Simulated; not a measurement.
Working through a calculation of the dielectric tensor and Born charges of TaO2F, space group P4_2/mmc

Program: the program's Python interface.

The cells in order, each with its output:

In [1]:
```python
import warnings

import dft as az
import numpy as np
from pymatgen.core import Lattice, Structure
from pymatgen.io.ase import AseAtomsAdaptor

warnings.simplefilter("ignore", az.DeckWarning)
```

In [2]:
```python
pmg_structure = Structure(
    Lattice([(3.98117, 0.0, 0.0), (0.0, 3.98117, 0.0), (0.0, 0.0, 7.77349)]),
    ["Ta", "Ta", "O", "O", "O", "O", "F", "F"],
    [
        (0.0, 0.0, 0.0),
        (0.0, 0.0, 0.5),
        (0.0, 0.0, 0.25),
        (0.0, 0.0, 0.75),
        (0.5, 0.0, 0.0),
        (0.0, 0.5, 0.5),
        (0.0, 0.5, 0.0),
        (0.5, 0.0, 0.5),
    ],
)
crystal = az.Crystal.from_ase(AseAtomsAdaptor.get_atoms(pmg_structure))
```

In [3]:
```python
len(crystal.resolved().sites)
```
Out [3]:
```text
8
```

In [4]:
```python
# an insulator: whole occupations
job = (
    crystal.calculation()
    .functional(az.Functional.PBESOL, dispersion="D3(BJ)")
    .scf(tolerance=1e-06, max_iterations=150)
    .kpoints(spacing=0.32)
    .mixing("broyden", beta=0.7)
    .basis(14 * az.Ha)
    .occupations("fixed")
    .dielectric()
)
out = job.run(threads=1)
response = out.dielectric
eps = np.asarray(response.eps_inf)
```

In [5]:
```python
print("eps_inf")
print(np.round(eps, 3) + 0.0)
for index, (site, z) in enumerate(zip(out.lattice.sites, response.zstar_e)):
    print("Born charge tensor of", site.symbol, index)
    print(np.round(z, 3) + 0.0)
print(f"charge neutrality missed by {response.zstar_sum_residual_pre_e:.4f} e before the sum rule")
```
```text
eps_inf
[[4.404 0.    0.   ]
 [0.    4.404 0.   ]
 [0.    0.    5.804]]
Born charge tensor of Ta 0
[[10.166  0.     0.   ]
 [ 0.     5.445  0.   ]
 [ 0.     0.    10.18 ]]
Born charge tensor of Ta 1
[[ 5.445  0.     0.   ]
 [ 0.    10.166  0.   ]
 [ 0.     0.    10.18 ]]
Born charge tensor of O 2
[[-1.246  0.     0.   ]
 [ 0.    -1.246  0.   ]
 [ 0.     0.    -7.853]]
Born charge tensor of O 3
[[-1.246  0.     0.   ]
 [ 0.    -1.246  0.   ]
 [ 0.     0.    -7.853]]
Born charge tensor of O 4
[[-7.78   0.     0.   ]
 [ 0.    -0.956  0.   ]
 [ 0.     0.    -1.526]]
Born charge tensor of O 5
[[-0.956  0.     0.   ]
 [ 0.    -7.78   0.   ]
 [ 0.     0.    -1.526]]
Born charge tensor of F 6
[[-0.861  0.     0.   ]
 [ 0.    -3.522  0.   ]
 [ 0.     0.    -0.8  ]]
Born charge tensor of F 7
[[-3.522  0.     0.   ]
 [ 0.    -0.861  0.   ]
 [ 0.     0.    -0.8  ]]
charge neutrality missed by 0.0113 e before the sum rule
```

Caveats:
- The settings weren't tested for convergence.
- The cutoff lies under the one recommended for these potentials.
- No spin polarisation was allowed.
- With fixed filling the reported Fermi level is the top filled level among the k-points of the SCF.
- Averages over directions belong to no single polarisation, least of all in layered crystals.
- Spin-orbit coupling, which matters for elements this heavy, is left out.
- The structure comes from a database of computed cells and needn't be a stable or known phase.
- This is the electronic (clamped-ion) response; a semilocal gap that is too small tends to raise it. The typed mesh is that of the SCF; the response is solved on denser meshes that the run picks.
- The script silences the warnings on its input, which a real study should read.
- The whole script took 45 s on 1 thread of AMD EPYC 9R45 96-Core Processor (Zen 5), on a shared host, peak memory 0.98 GiB.

(Lines on the test bed's own set-up are left out of the output.)
